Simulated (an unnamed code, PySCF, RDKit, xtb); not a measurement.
# C2H7AlCl2O: ranking a sample of isomers, part 2 of 2

A sample of isomers of C2H7AlCl2O is drawn. Aim: find which of them has the lowest free energy at 298.15 K, then its properties. The sample is small against all isomers, and the most stable one of this formula need not be in it.

xtb, the unnamed code and PySCF; isolated molecules. Earlier steps stand in the parts before.

### Step 11. c678a at MP2/def2-TZVPP

Contents of input.yaml:

```yaml
crystal:
  periodic: [false, false, false]
  atoms:
    - {symbol: C, position_ang: [0.557902, -0.260180, -0.031143]}
    - {symbol: C, position_ang: [1.016273, 0.947368, -0.850597]}
    - {symbol: Al, position_ang: [0.255856, 1.041397, -2.637124]}
    - {symbol: Cl, position_ang: [-1.854657, 0.712205, -2.870491]}
    - {symbol: Cl, position_ang: [1.116137, 2.339057, -4.111052]}
    - {symbol: O, position_ang: [0.734020, -0.625135, -3.619407]}
    - {symbol: H, position_ang: [-0.537563, -0.280823, 0.085615]}
    - {symbol: H, position_ang: [0.992369, -0.268605, 0.982303]}
    - {symbol: H, position_ang: [0.846795, -1.211019, -0.509512]}
    - {symbol: H, position_ang: [0.758123, 1.885449, -0.326218]}
    - {symbol: H, position_ang: [2.117630, 0.963899, -0.939689]}
    - {symbol: H, position_ang: [1.194565, -0.363363, -4.433294]}
    - {symbol: H, position_ang: [-0.104820, -1.034443, -3.889937]}
basis:
  gaussian: {orbitals: def2-TZVPP}
correlation: {method: mp2, frozen_orbitals: {Cl: 5, C: 1, H: 0, Al: 5, O: 1}}
```

The run is started by

```console
dft run input.yaml --threads 2 --pin off --max-ram 6090MiB --events-out events.jsonl --progress --plain --runs-dir runs
```

Log, cut to the lines that bear on the results:

```text
Warning: RAYON_NUM_THREADS=2 ignored (pool sized by the plan → 2); use --threads N
Functional definition: HF
  name "HF"
[...]
1865 factors; integrals over basis functions are off by at most 1.1e-3 eV
[...]
mean field -35807.03310944 eV, -1315.8841958933 hartree, gradient 2.9e-6 eV, S^2 0.000000; 0 other end points of the search recorded, 0 dependent functions left out
18 core orbitals not correlated: weight in the atoms' cores, before any rotation towards them, 1.000 or more for the frozen orbitals, at most 0.000 for the correlated occupied ones
reference -35807.03310944 eV, -1315.8841958933 hartree; 19, 19 occupied and 280, 280 virtual orbitals, 1865 factors
second order -29.05074505 eV of doubles, -0.00000000 eV of singles
Total energy: -35836.08385449 eV, -1316.9517910826 hartree
```

Wall time 7.5 s (2 threads of Intel Xeon 6975P-C (Granite Rapids), shared host); peak memory 0.98 GiB.

### Step 12. c529b at CCSD(T)/def2-SVP

Contents of input.yaml:

```yaml
basis:
  gaussian: {orbitals: def2-SVP}
crystal:
  periodic: [false, false, false]
  atoms:
    - {symbol: C, position_ang: [-1.719506, -2.305010, -1.741840]}
    - {symbol: C, position_ang: [0.141723, 1.314390, -1.836311]}
    - {symbol: Al, position_ang: [0.180602, -0.272221, -2.948751]}
    - {symbol: Cl, position_ang: [-0.211697, -0.103819, -5.057927]}
    - {symbol: Cl, position_ang: [1.567759, -1.825291, -2.459443]}
    - {symbol: O, position_ang: [-1.504347, -1.244131, -2.675163]}
    - {symbol: H, position_ang: [-1.453922, -1.917753, -0.751167]}
    - {symbol: H, position_ang: [-1.078638, -3.166199, -1.976746]}
    - {symbol: H, position_ang: [-2.781406, -2.584847, -1.748356]}
    - {symbol: H, position_ang: [-1.820513, -1.462911, -3.567179]}
    - {symbol: H, position_ang: [0.091065, 1.063469, -0.763979]}
    - {symbol: H, position_ang: [-0.718140, 1.959929, -2.077106]}
    - {symbol: H, position_ang: [1.054719, 1.914445, -1.982792]}
correlation: {method: ccsd_t, frozen_orbitals: {Cl: 5, C: 1, H: 0, Al: 5, O: 1}}
```

The run is started by

```console
dft run input.yaml --threads 2 --pin off --max-ram 6090MiB --events-out events.jsonl --progress --plain --runs-dir runs
```

Log, cut to the lines that bear on the results:

```text
Warning: RAYON_NUM_THREADS=2 ignored (pool sized by the plan → 2); use --threads N
Functional definition: HF
  name "HF"
[...]
1263 factors; integrals over basis functions are off by at most 1.3e-3 eV
[...]
mean field -35791.21442658 eV, -1315.3028700205 hartree, gradient 2.3e-6 eV, S^2 0.000000; 0 other end points of the search recorded, 0 dependent functions left out
18 core orbitals not correlated: weight in the atoms' cores, before any rotation towards them, 1.000 or more for the frozen orbitals, at most 0.000 for the correlated occupied ones
reference -35791.21442658 eV, -1315.3028700205 hartree; 19, 19 occupied and 94, 94 virtual orbitals, 1263 factors
second order -22.00730820 eV of doubles, -0.00000000 eV of singles
cycle   1  -23.24408209 eV  change    -1.2e0 eV  update   8.8e-2
[...]
cycle   8  -23.82625877 eV  change   -1.2e-5 eV  update   2.2e-5
perturbative correction -0.53335743 eV, -0.0196005240 hartree
Total energy: -35815.57404278 eV, -1316.1980694043 hartree
```

It took 8.4 s on 2 threads of Intel Xeon 6975P-C (Granite Rapids), shared host; peak memory 0.83 GiB.

### Step 13. Free energies and the winner

Energies in kcal/mol from c678a; G adds the thermal terms to the CCSD(T)/def2-SVP + MP2/def2-TZVPP - MP2/def2-SVP energy. The columns left of the relaxed level are at the tight-binding geometries.

| label | SMILES | spin | GFN2-xTB | HF/STO-3G | r2SCAN-D4/def2-SVP | PBE0-D4/def2-SVP | HF/def2-SVP | MP2/def2-SVP | CCSD(T)/def2-SVP + MP2/def2-TZVPP - MP2/def2-SVP | G | share at equilibrium | T1 |
| --- | --- | --- | --- | --- | --- | --- | --- | --- | --- | --- | --- | --- |
| c678a | C[CH2][Al-]([OH2+])([Cl])[Cl] | singlet | 0.0 | 0.0 | 0.0 | 0.0 | 0.0 | 0.0 | 0.0 | 0.0 | 65.2 % | 0.008 |
| c678b | C[CH2][Al-]([OH2+])([Cl])[Cl] | singlet | 0.6 | 0.1 | 0.7 | 0.4 | 0.2 | 0.3 | 0.3 | 0.4 | 34.8 % | 0.008 |
| c529b | C[OH+][Al-]([CH3])([Cl])[Cl] | singlet | -0.3 | -5.6 | 4.1 | 5.9 | 2.5 | 7.1 | 6.4 | 6.7 | < 0.1 % | 0.008 |
| c346a | CC[OH+][AlH-]([Cl])[Cl] | singlet | -22.1 | 2.4 | 11.3 | 11.4 | 6.8 | 11.9 | 13.2 | 14.8 | < 0.1 % | 0.008 |

Lowest found: c678a, `C[CH2][Al-]([OH2+])([Cl])[Cl]`, a singlet. Bond lengths: C1–C2 1.530 Å, C2–Al3 1.944 Å, Al3–Cl4 2.149 Å, Al3–Cl5 2.144 Å, Al3–O6 1.993 Å, C1–H7 1.102 Å, C1–H8 1.103 Å, C1–H9 1.103 Å, C2–H10 1.105 Å, C2–H11 1.105 Å, O6–H12 0.971 Å, O6–H13 0.972 Å. Some angles: C1–C2–Al3 114.4°, C2–Al3–Cl4 118.5°, C2–Al3–Cl5 120.3°, C2–Al3–O6 108.6°, Cl4–Al3–Cl5 114.3°, Cl4–Al3–O6 93.1°, Cl5–Al3–O6 94.1°, C1–C2–H10 110.2°, C1–C2–H11 110.7°, Al3–C2–H10 107.7°.

```xyz
13

C     0.5579   -0.2602   -0.0311
C     1.0163    0.9474   -0.8506
Al    0.2559    1.0414   -2.6371
Cl   -1.8547    0.7122   -2.8705
Cl    1.1161    2.3391   -4.1111
O     0.7340   -0.6251   -3.6194
H    -0.5376   -0.2808    0.0856
H     0.9924   -0.2686    0.9823
H     0.8468   -1.2110   -0.5095
H     0.7581    1.8854   -0.3262
H     2.1176    0.9639   -0.9397
H     1.1946   -0.3634   -4.4333
H    -0.1048   -1.0344   -3.8899
```

### Step 14. Density, orbitals and dipole (PBE0/def2-SVPD)

Contents of input.yaml:

```yaml
crystal:
  periodic: [false, false, false]
  atoms:
    - symbol: C
      position_ang: [0.557902, -0.260180, -0.031143]
    - symbol: C
      position_ang: [1.016273, 0.947368, -0.850597]
    - symbol: Al
      position_ang: [0.255856, 1.041397, -2.637124]
    - symbol: Cl
      position_ang: [-1.854657, 0.712205, -2.870491]
    - symbol: Cl
      position_ang: [1.116137, 2.339057, -4.111052]
    - symbol: O
      position_ang: [0.734020, -0.625135, -3.619407]
    - symbol: H
      position_ang: [-0.537563, -0.280823, 0.085615]
    - symbol: H
      position_ang: [0.992369, -0.268605, 0.982303]
    - symbol: H
      position_ang: [0.846795, -1.211019, -0.509512]
    - symbol: H
      position_ang: [0.758123, 1.885449, -0.326218]
    - symbol: H
      position_ang: [2.117630, 0.963899, -0.939689]
    - symbol: H
      position_ang: [1.194565, -0.363363, -4.433294]
    - symbol: H
      position_ang: [-0.104820, -1.034443, -3.889937]
basis:
  gaussian:
    orbitals: def2-SVPD
hamiltonian:
  xc: {name: PBE0}
output: {forces: true, orbitals: {seedname: orbitals}}
```

The run is started by

```console
dft run input.yaml --threads 2 --pin off --max-ram 6090MiB --events-out events.jsonl --progress --plain --runs-dir runs
```

Log, cut to the lines that bear on the results:

```text
Warning: RAYON_NUM_THREADS=2 ignored (pool sized by the plan → 2); use --threads N
Functional definition: PBE0
  name "PBE0"
[...]
1880 factors; integrals over basis functions are off by at most 1.2e-3 eV
[...]
mean field -35854.31734937 eV, -1317.6218596603 hartree, gradient 3.6e-5 eV, S^2 0.000000; 0 other end points of the search recorded, 0 dependent functions left out
[...]
Atom 8 at     0.846795    -1.211019    -0.509512 Å, force    -0.013398     0.048036     0.034396 eV/Å
Atom 9 at     0.758123     1.885449    -0.326218 Å, force     0.016830    -0.045926    -0.000229 eV/Å
Atom 10 at     2.117630     0.963899    -0.939689 Å, force    -0.044901    -0.006667     0.003674 eV/Å
Atom 11 at     1.194565    -0.363363    -4.433294 Å, force     0.010369    -0.040994     0.076870 eV/Å
Atom 12 at    -0.104820    -1.034443    -3.889937 Å, force     0.079599    -0.014992     0.052721 eV/Å
Dipole moment:     0.308176    -0.696368    -0.202867 e Å
```

It took 5.1 s on 2 threads of Intel Xeon 6975P-C (Granite Rapids), shared host; peak memory 0.68 GiB.

### Step 15. Electronic excitations (TD-PBE0/def2-SVPD)

An in-house driver calls PySCF's response routines at TD-PBE0/def2-SVPD; it has no typed input.

Log:

```text
coarse grid: 12472 points
cycle   1  E = -1317.3823460206  dE =  2.393e-01  |g| = 6.161e-01  |ddm| = 4.669e+00
cycle   2  E = -1317.3577822211  dE =  2.456e-02  |g| = 7.237e-01  |ddm| = 1.806e+00
cycle   3  E = -1317.4707090200  dE = -1.129e-01  |g| = 7.789e-02  |ddm| = 8.970e-01
cycle   4  E = -1317.4719633832  dE = -1.254e-03  |g| = 2.393e-02  |ddm| = 1.639e-01
cycle   5  E = -1317.4720903058  dE = -1.269e-04  |g| = 5.925e-03  |ddm| = 4.286e-02
cycle   6  E = -1317.4720990175  dE = -8.712e-06  |g| = 1.568e-03  |ddm| = 1.300e-02
final grid: 106616 points
cycle   7  E = -1317.6218987028  dE = -2.278e-05  |g| = 8.222e-03  |ddm| = 5.380e-02
cycle   8  E = -1317.6218874252  dE =  1.128e-05  |g| = 1.079e-02  |ddm| = 2.065e-02
cycle   9  E = -1317.6219153896  dE = -2.796e-05  |g| = 5.389e-04  |ddm| = 1.122e-02
cycle  10  E = -1317.6219154462  dE = -5.663e-08  |g| = 1.496e-04  |ddm| = 7.919e-04
cycle  11  E = -1317.6219154505  dE = -4.326e-09  |g| = 4.890e-05  |ddm| = 2.676e-04
cycle  12  E = -1317.6219154511  dE = -5.464e-10  |g| = 1.137e-05  |ddm| = 9.740e-05
converged SCF energy = -1317.6219154511

Static polarisability (au): isotropic 83.869, principal 74.478 84.446 92.684

Singlet excitations
state   eV       nm        f      main configurations
  1   6.0170    206.1   0.04289   H->L 0.99
  2   6.8157    181.9   0.01248   H-1->L 0.98
  3   7.0385    176.2   0.07922   H->L+1 0.93
  4   7.1241    174.0   0.00022   H-2->L 0.96
  5   7.3614    168.4   0.11126   H-3->L 0.82, H-4->L 0.10
  6   7.4118    167.3   0.04796   H-4->L 0.77, H-3->L 0.12
  7   7.5514    164.2   0.02370   H->L+2 0.69, H->L+3 0.18, H-4->L 0.09
  8   7.7724    159.5   0.00331   H->L+3 0.69, H->L+2 0.17

Triplet excitations (Tamm-Dancoff, eV): 5.8631 6.6056 6.7342
```

The roots found:

| excited state | energy (eV) | strength |
| --- | --- | --- |
| 1 | 6.017 | 0.0429 |
| 2 | 6.816 | 0.0125 |
| 3 | 7.038 | 0.0792 |
| 4 | 7.124 | 0.0002 |
| 5 | 7.361 | 0.1113 |
| 6 | 7.412 | 0.0480 |
| 7 | 7.551 | 0.0237 |
| 8 | 7.772 | 0.0033 |

### Step 16. NMR shieldings (GIAO PBE0/pcSseg-1)

An in-house driver calls PySCF's response routines at GIAO PBE0/pcSseg-1; it has no typed input.

Log:

```text
coarse grid: 12472 points
cycle   1  E = -1317.8660764422  dE =  2.959e-01  |g| = 6.566e-01  |ddm| = 3.056e+00
cycle   2  E = -1317.8438957655  dE =  2.218e-02  |g| = 7.689e-01  |ddm| = 1.104e+00
cycle   3  E = -1317.9624547947  dE = -1.186e-01  |g| = 7.247e-02  |ddm| = 5.623e-01
cycle   4  E = -1317.9634630218  dE = -1.008e-03  |g| = 3.023e-02  |ddm| = 8.771e-02
cycle   5  E = -1317.9636219442  dE = -1.589e-04  |g| = 4.600e-03  |ddm| = 2.702e-02
cycle   6  E = -1317.9636260720  dE = -4.128e-06  |g| = 2.162e-03  |ddm| = 6.396e-03
final grid: 106616 points
cycle   7  E = -1318.0050743073  dE = -2.876e-05  |g| = 9.618e-03  |ddm| = 1.728e-02
cycle   8  E = -1318.0050611664  dE =  1.314e-05  |g| = 1.213e-02  |ddm| = 1.543e-02
cycle   9  E = -1318.0050941806  dE = -3.301e-05  |g| = 7.576e-04  |ddm| = 8.789e-03
cycle  10  E = -1318.0050942514  dE = -7.076e-08  |g| = 2.449e-04  |ddm| = 5.738e-04
cycle  11  E = -1318.0050942633  dE = -1.189e-08  |g| = 5.080e-05  |ddm| = 1.850e-04
cycle  12  E = -1318.0050942637  dE = -4.561e-10  |g| = 1.515e-05  |ddm| = 4.796e-05
converged SCF energy = -1318.0050942637

GIAO shielding tensors (ppm)
atom      isotropic    diamagn.    paramagn.     s11        s22        s33       span
  0 C      175.167     249.496     -74.329    168.930    170.051    186.519     17.588
  1 C      182.721     249.351     -66.629    173.887    181.803    192.474     18.587
  2 Al     422.973     792.769    -369.796    354.735    401.869    512.315    157.580
  3 Cl     955.922    1149.687    -193.766    855.376    951.995   1060.395    205.019
  4 Cl     946.563    1147.477    -200.914    861.833    916.917   1060.940    199.107
  5 O      266.317     387.071    -120.753    218.434    287.844    292.674     74.240
  6 H       30.204      32.556      -2.353     25.003     29.936     35.672     10.669
  7 H       29.985      30.951      -0.966     24.518     27.242     38.195     13.677
  8 H       30.497      31.858      -1.361     25.594     29.610     36.289     10.695
  9 H       31.108      30.379       0.729     26.414     29.571     37.339     10.925
 10 H       31.192      29.433       1.759     26.245     30.013     37.318     11.072
 11 H       27.891      25.823       2.068     19.614     24.893     39.165     19.551
 12 H       27.842      27.462       0.380     19.624     25.313     38.589     18.965
```

Isotropic shieldings, averaged over atoms that the bond graph makes equivalent (absolute, not shifts):

| atoms | shielding (ppm) |
| --- | --- |
| C1 | 175.2 |
| C2 | 182.7 |
| Al3 | 423.0 |
| Cl4, Cl5 | 951.2 |
| O6 | 266.3 |
| H7, H8, H9 | 30.23 |
| H10, H11 | 31.15 |
| H12, H13 | 27.87 |

### Step 17. The cation at the same geometry (PBE0/def2-SVPD)

input.yaml, as its differences from that of step 14:

```diff
@@ -1 +1,4 @@
+basis:
+  gaussian:
+    orbitals: def2-SVPD
 crystal:
@@ -29,7 +32,7 @@
       position_ang: [-0.104820, -1.034443, -3.889937]
-basis:
-  gaussian:
-    orbitals: def2-SVPD
+total_charge: 1
+magnetization:
+  spin_polarized: true
+  initial_magnetization: 1
 hamiltonian:
-  xc: {name: PBE0}
-output: {forces: true, orbitals: {seedname: orbitals}}
+  xc: pbe0
```

The run is started by

```console
dft run input.yaml --threads 2 --pin off --max-ram 6090MiB --events-out events.jsonl --progress --plain --runs-dir runs
```

Log, cut to the lines that bear on the results:

```text
Warning: RAYON_NUM_THREADS=2 ignored (pool sized by the plan → 2); use --threads N
Functional definition: PBE0
  name "PBE0"
[...]
1788 factors; their error is unknown
[...]
mean field -35844.58605381 eV, -1317.2642411446 hartree, gradient 6.2e-6 eV, S^2 0.755270; 5 other end points of the search recorded, 0 dependent functions left out
reference -35844.58609983 eV, -1317.2642428356 hartree; 37, 36 occupied and 160, 161 virtual orbitals, 1788 factors
Total energy: -35844.58609983 eV, -1317.2642428356 hartree
```

Wall time 15 s (2 threads of Intel Xeon 6975P-C (Granite Rapids), shared host); peak memory 0.94 GiB.

Difference from the parent: 9.73 eV.

### Step 18. The anion at the same geometry (PBE0/def2-SVPD)

Contents of input.yaml:

```yaml
crystal:
  periodic: [false, false, false]
  atoms:
    - {symbol: C, position_ang: [0.557902, -0.260180, -0.031143]}
    - {symbol: C, position_ang: [1.016273, 0.947368, -0.850597]}
    - {symbol: Al, position_ang: [0.255856, 1.041397, -2.637124]}
    - {symbol: Cl, position_ang: [-1.854657, 0.712205, -2.870491]}
    - {symbol: Cl, position_ang: [1.116137, 2.339057, -4.111052]}
    - {symbol: O, position_ang: [0.734020, -0.625135, -3.619407]}
    - {symbol: H, position_ang: [-0.537563, -0.280823, 0.085615]}
    - {symbol: H, position_ang: [0.992369, -0.268605, 0.982303]}
    - {symbol: H, position_ang: [0.846795, -1.211019, -0.509512]}
    - {symbol: H, position_ang: [0.758123, 1.885449, -0.326218]}
    - {symbol: H, position_ang: [2.117630, 0.963899, -0.939689]}
    - {symbol: H, position_ang: [1.194565, -0.363363, -4.433294]}
    - {symbol: H, position_ang: [-0.104820, -1.034443, -3.889937]}
basis:
  gaussian: {orbitals: def2-SVPD}
total_charge: -1
magnetization: {spin_polarized: true, initial_magnetization: 1}
hamiltonian: {xc: pbe0}
scf: {lower_state_search: "off"}
```

The run is started by

```console
dft run input.yaml --threads 2 --pin off --max-ram 6090MiB --events-out events.jsonl --progress --plain --runs-dir runs
```

Log, cut to the lines that bear on the results:

```text
Warning: RAYON_NUM_THREADS=2 ignored (pool sized by the plan → 2); use --threads N
Functional definition: PBE0
  name "PBE0"
[...]
1788 factors; their error is unknown
[...]
mean field -35853.99489529 eV, -1317.6100096912 hartree, gradient 5.7e-6 eV, S^2 0.750427; 0 other end points of the search recorded, 0 dependent functions left out
reference -35853.99493944 eV, -1317.6100113136 hartree; 38, 37 occupied and 159, 160 virtual orbitals, 1788 factors
Total energy: -35853.99493944 eV, -1317.6100113136 hartree
Checks for a lower state left out: stability, starts, cluster_reference, orbital_swaps, neighbouring_geometries, increment
```

Run time: 5.7 s. Hardware: 2 threads of Intel Xeon 6975P-C (Granite Rapids), shared host; peak memory 0.81 GiB.

Parent less the species with the added electron: -0.32 eV. In this basis the extra electron isn't bound at this geometry, so the number hangs on the basis; a diffuse state bound by the dipole can't be described by it.

### Step 19. The triplet at the same geometry (PBE0/def2-SVPD)

input.yaml, as its differences from that of step 18:

```diff
@@ -17,6 +17,8 @@
 basis:
-  gaussian: {orbitals: def2-SVPD}
-total_charge: -1
-magnetization: {spin_polarized: true, initial_magnetization: 1}
-hamiltonian: {xc: pbe0}
-scf: {lower_state_search: "off"}
+  gaussian:
+    orbitals: def2-SVPD
+magnetization:
+  spin_polarized: true
+  initial_magnetization: 2
+hamiltonian:
+  xc: {name: PBE0}
```

The run is started by

```console
dft run input.yaml --threads 2 --pin off --max-ram 6090MiB --events-out events.jsonl --progress --plain --runs-dir runs
```

Log, cut to the lines that bear on the results:

```text
Warning: RAYON_NUM_THREADS=2 ignored (pool sized by the plan → 2); use --threads N
Functional definition: PBE0
  name "PBE0"
[...]
1788 factors; their error is unknown
[...]
mean field -35848.05117737 eV, -1317.3915820865 hartree, gradient 4.5e-6 eV, S^2 2.004705; 8 other end points of the search recorded, 0 dependent functions left out
reference -35848.05122502 eV, -1317.3915838377 hartree; 38, 36 occupied and 159, 161 virtual orbitals, 1788 factors
Total energy: -35848.05122502 eV, -1317.3915838377 hartree
```

Run time: 21 s. Hardware: 2 threads of Intel Xeon 6975P-C (Granite Rapids), shared host; peak memory 1 GiB.

It lies 6.27 eV above the singlet.

### Step 20. What came out

What follows sums up all 2 parts.

```
                                           quantity                                                                                                                             value
                             lowest structure found                                                                                            C[CH2][Al-]([OH2+])([Cl])[Cl], singlet
                                      next finalist                                                                  C[CH2][Al-]([OH2+])([Cl])[Cl], singlet, 0.4 kcal/mol higher in G
          share at equilibrium, among the finalists                                                                                                                            65.2 %
                                             funnel  53 starts, 49 minima at GFN2-xTB from these starts (52 with those found later), 9 screening runs, 1 rescued, 4 relaxed, 4 ranked
                     dipole moment (PBE0/def2-SVPD)                                                                                                                            3.79 D
                       HOMO energy (PBE0/def2-SVPD)                                                                                                                          -7.79 eV
                       LUMO energy (PBE0/def2-SVPD)                                                                                                                          -0.87 eV
                     HOMO–LUMO gap (PBE0/def2-SVPD)                                                                                                                           6.92 eV
              lowest excitation (TD-PBE0/def2-SVPD)                                                                                                               6.02 eV (f = 0.043)
       strongest of the states computed, same level                                                                                                               7.36 eV (f = 0.111)
lowest triplet excitation, same level, Tamm-Dancoff                                                                                                                           5.86 eV
                         vertical ionisation energy                                                                                                                           9.73 eV
                         vertical electron affinity                                                                                -0.32 eV (unbound: the value depends on the basis)
                      vertical triplet less singlet                                                                                                                          +6.27 eV
```

The search ends on `C[CH2][Al-]([OH2+])([Cl])[Cl]`. The next finalist is drawn with the same bonds. At 0.4 kcal/mol the two aren't resolved. r2SCAN-D4/def2-SVP, PBE0-D4/def2-SVP, HF/def2-SVP and MP2/def2-SVP already put its bonding pattern lowest among the structures in one piece; GFN2-xTB favours the singlet CC[OH+][AlH-]([Cl])[Cl]; HF/STO-3G favours the singlet C[OH+][Al-]([CH3])([Cl])[Cl]. The winner is a donor-acceptor adduct; its parts set free weren't ranked, and entropy favours them in the gas. Lowest found is not proven lowest: the search is finite, and each finalist counts with one conformer.
